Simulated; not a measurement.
# LaIr2Si2 (I4/mmm): La as an interstitial

What happens around La as an interstitial in LaIr2Si2 (I4/mmm)? The defect sits in a supercell of 25 host atoms, whose cell is held.

Program: an electronic-structure code. Level of theory: DFT PBE, scalar-relativistic, plane waves, PAW. These are calculated values, not measurements.

2 further runs of the same task are left out: 1 that didn't finish, 1 set aside as unsound or not needed.

## 1. Starting point

The cell holds 26 atoms (Ir10La6Si10): a = 8.352 Å, b = 8.352 Å, c = 8.352 Å, α = 103.27°, β = 112.66°, γ = 112.66°.

The coordinates of this cell stand in the input of its own run.

The host was relaxed before at PBE: a = 4.141 Å, b = 4.141 Å, c = 10.368 Å, α = 90.00°, β = 90.00°, γ = 90.00° (conventional cell), 17.782 Å³/atom.

Places, in fractions of the supercell: La as an interstitial at (0.700, 0.758, 0.858). Its neighbours start displaced at random, with a spread of 0.05 Å in each coordinate.

## 2. The perfect crystal in the supercell of 25 atoms

File input.yaml:

```yaml
crystal:
  lattice:
    - [-6.2121755449, -2.0707251816, 5.1838745661]
    - [-2.0707251816, 6.2121755449, -5.1838745661]
    - [2.0707251816, -6.2121755449, -5.1838745661]
  atoms:
    - { symbol: La, position: [0.8, 0.2, 0.6] }
    - { symbol: La, position: [0.4, 0.6, 0.8] }
    - { symbol: La, position: [0.6, 0.4, 0.2] }
    - { symbol: La, position: [0.2, 0.8, 0.4] }
    - { symbol: La, position: [1.0, 1.0, 1.0] }
    - { symbol: Ir, position: [0.7, 0.05, 0.15] }
    - { symbol: Ir, position: [0.3, 0.45, 0.35] }
    - { symbol: Ir, position: [0.5, 0.25, 0.75] }
    - { symbol: Ir, position: [0.1, 0.65, 0.95] }
    - { symbol: Ir, position: [0.9, 0.85, 0.55] }
    - { symbol: Ir, position: [0.5, 0.75, 0.25] }
    - { symbol: Ir, position: [0.1, 0.15, 0.45] }
    - { symbol: Ir, position: [0.3, 0.95, 0.85] }
    - { symbol: Ir, position: [0.9, 0.35, 0.05] }
    - { symbol: Ir, position: [0.7, 0.55, 0.65] }
    - { symbol: Si, position: [0.4, 0.2276362774, 0.4276362774] }
    - { symbol: Si, position: [1.0, 0.6276362774, 0.6276362774] }
    - { symbol: Si, position: [0.2, 0.4276362774, 0.0276362774] }
    - { symbol: Si, position: [0.8, 0.8276362774, 0.2276362774] }
    - { symbol: Si, position: [0.6, 0.0276362774, 0.8276362774] }
    - { symbol: Si, position: [0.4, 0.9723637226, 0.1723637226] }
    - { symbol: Si, position: [0.0, 0.3723637226, 0.3723637226] }
    - { symbol: Si, position: [0.2, 0.1723637226, 0.7723637226] }
    - { symbol: Si, position: [0.8, 0.5723637226, 0.9723637226] }
    - { symbol: Si, position: [0.6, 0.7723637226, 0.5723637226] }
basis:
  ecutwfc: 420
  xc_grid: 2
kpoints:
  mp_grid: { grid: [3, 3, 3], shift: [0.0, 0.0, 0.0] }
hamiltonian:
  xc: pbe
scf:
  occupations: { method: gaussian, width: 0.05 }
output:
  forces: true
  stress: true
  eigenvalues: true
```

Run with:

```bash
$ dft run input.yaml --threads 8 --pin off --max-ram 14336MiB --backend cpu --events-out ev --progress --plain --runs-dir out
```

Output, cut to the lines that bear on the results:

```text
Warning: RAYON_NUM_THREADS=8 ignored (pool sized by the plan → 8); use --threads N
[...]
Pseudopotentials: kind: paw
Pseudopotential: La, paw, valence charge 11, recommended cutoff 420 eV (normal), La.paw
Pseudopotential: Ir, paw, valence charge 17, recommended cutoff 420 eV (normal), Ir.paw
Pseudopotential: Si, paw, valence charge 4, recommended cutoff 420 eV (normal), Si.paw
Functional definition: PBE
[...]
Crystal: 25 atoms, lattice volume = 444.559 Å³
Basis set: ecut = 420 eV, 8637 PW (Γ), exchange–correlation on 120×120×120 points (8 copies of the dense FFT grid, shifted against one another)
Bands: 159, of which v1, the nominal top of the filled ones, is band 133 counted from 1 (132 counted from 0)
Symmetry: 40 space group operations
Space group: I4/mmm (ITA 139), of the structure as read, at distance tolerance 7.6e-5 Å
k-points: 6 of 27
[...]
SCF iter   1: F=—  HF=-156987.592544 eV  |F-HF|=—  |Δ(HF+E_count)|=         —  Δρ=2.52e-3  dr2=2.59e-2  ethr=1.77e-3  ⟨swp⟩=6.8  Hψ=3725  notcnv=0  defer=4
[...]
SCF iter   7: F=-156987.589357 eV  HF=-156987.589357 eV  |F-HF|=5.53e-10  |Δ(HF+E_count)|=   2.39e-8  Δρ=7.27e-7  dr2=2.04e-9  ethr=3.77e-11  ⟨swp⟩=11.0  Hψ=4134  notcnv=0
[...]
SCF converged after 7 iterations
Free energy (F): -156987.589357 eV
[...]
E sigma→0 (E₀):  -156987.584899 eV
Entropy (-TS):   -0.008917 eV (-0.357 meV/atom)
Fermi energy:    16.097084 eV
[...]
--- Forces (eV/Å), atoms counted from 1 ---
  atom   1  La     0.00000000    -0.00000000     0.00000000
  atom   2  La     0.00000000    -0.00000000     0.00000000
  atom   3  La     0.00000000    -0.00000000     0.00000000
  atom   4  La     0.00000000    -0.00000000    -0.00000000
  atom   5  La     0.00000000    -0.00000000    -0.00000000
  atom   6  Ir    -0.00000000    -0.00000000    -0.00000000
  atom   7  Ir    -0.00000000    -0.00000000    -0.00000000
  atom   8  Ir    -0.00000000    -0.00000000    -0.00000000
[...]
--- Stress (GPa, compression-positive) ---
       -0.097214      -0.000000       0.000000
        0.000000      -0.097214       0.000000
        0.000000       0.000000       0.178822
  P = ⅓ Tr σ = -0.0052 GPa (-0.052 kbar)
--- Band table (eV; the first three rows and the last of 6) ---
[...]
```

It took 2.9 s on 8 threads of Intel Xeon 6975P-C (Granite Rapids), shared host; peak memory 2.3 GiB.

In short: volume 17.782 Å³/atom, pressure -0.01 GPa, metallic.

## 3. Charge 0, atoms relaxed

Edit input.yaml of step 2 so:

```diff
@@ -7,6 +7,6 @@
     - { symbol: La, position: [0.8, 0.2, 0.6] }
-    - { symbol: La, position: [0.4, 0.6, 0.8] }
+    - { symbol: La, position: [0.4121601095, 0.5985128425, 0.8105722766] }
     - { symbol: La, position: [0.6, 0.4, 0.2] }
     - { symbol: La, position: [0.2, 0.8, 0.4] }
-    - { symbol: La, position: [1.0, 1.0, 1.0] }
+    - { symbol: La, position: [1.0227091677, 1.0164065172, 1.0103579066] }
     - { symbol: Ir, position: [0.7, 0.05, 0.15] }
@@ -20,3 +20,3 @@
     - { symbol: Ir, position: [0.9, 0.35, 0.05] }
-    - { symbol: Ir, position: [0.7, 0.55, 0.65] }
+    - { symbol: Ir, position: [0.6920762982, 0.5510102825, 0.6537458995] }
     - { symbol: Si, position: [0.4, 0.2276362774, 0.4276362774] }
@@ -29,4 +29,5 @@
     - { symbol: Si, position: [0.2, 0.1723637226, 0.7723637226] }
-    - { symbol: Si, position: [0.8, 0.5723637226, 0.9723637226] }
-    - { symbol: Si, position: [0.6, 0.7723637226, 0.5723637226] }
+    - { symbol: Si, position: [0.8053182266, 0.5676916292, 0.9755049645] }
+    - { symbol: Si, position: [0.6051092881, 0.7687494085, 0.5705370368] }
+    - { symbol: La, position: [0.6944821194, 0.7548676506, 0.8455077668] }
 basis:
@@ -42,3 +43,11 @@
   forces: true
-  stress: true
+  stress: false
   eigenvalues: true
+  write_density: true
+  write_potential: true
+  elf: true
+  volumetric_format: npy
+relax:
+  adjacent_minimum: "off"
+  f_tol: 0.03
+  max_steps: 40
```

Run with:

```bash
$ dft run input.yaml --threads 8 --pin off --max-ram 14336MiB --backend cpu --events-out ev --progress --plain --runs-dir out
```

Output, cut to the lines that bear on the results:

```text
Warning: RAYON_NUM_THREADS=8 ignored (pool sized by the plan → 8); use --threads N
[...]
[... 5 set-up lines as earlier in the session ...]
[...]
Crystal: 26 atoms, lattice volume = 444.559 Å³
Basis set: ecut = 420 eV, 8637 PW (Γ), exchange–correlation on 120×120×120 points (8 copies of the dense FFT grid, shifted against one another)
Bands: 166, of which v1, the nominal top of the filled ones, is band 138 counted from 1 (137 counted from 0)
Symmetry: 1 space group operations
Space group: P1 (ITA 1), of the structure as read, at distance tolerance 7.6e-5 Å
k-points: 14 of 27 (time reversal used)
[...]
relax step  20: F+E_penalty+E_count = -163229.74628632 eV  Δ(F+E_penalty+E_count) = -3.551e-3 eV  max|allowed force component| = 2.788e-2 eV/Å  Δτ_max = 0.0393 Å  (6 SCF iters, dr2 threshold 1.04e-6 eV, accepted)
[...]
relax step  21: F+E_penalty+E_count = -163229.74628637 eV  Δ(F+E_penalty+E_count) = -5.183e-8 eV  max|allowed force component| = 2.792e-2 eV/Å  Δτ_max = 0.0000 Å  (6 SCF iters, accepted)
SCF converged after 6 iterations
Free energy (F): -163229.746286 eV
[...]
E sigma→0 (E₀):  -163229.738625 eV
Entropy (-TS):   -0.015323 eV (-0.589 meV/atom)
Fermi energy:    17.172018 eV
[...]
--- Forces (eV/Å), atoms counted from 1 ---
  atom   1  La    -0.01661751    -0.01041775     0.00321228
  atom   2  La     0.01174346    -0.00537383     0.00563811
  atom   3  La    -0.00634755     0.00438534     0.00554491
  atom   4  La     0.00902123     0.00335468     0.00381087
  atom   5  La    -0.01595012    -0.02792470    -0.01157985
  atom   6  Ir     0.00620747     0.01636345    -0.02571274
  atom   7  Ir     0.02512673    -0.01213182    -0.00070320
  atom   8  Ir     0.00984960     0.01562991     0.00836094
[...]
```

(Part 1 of 2 ends here.)
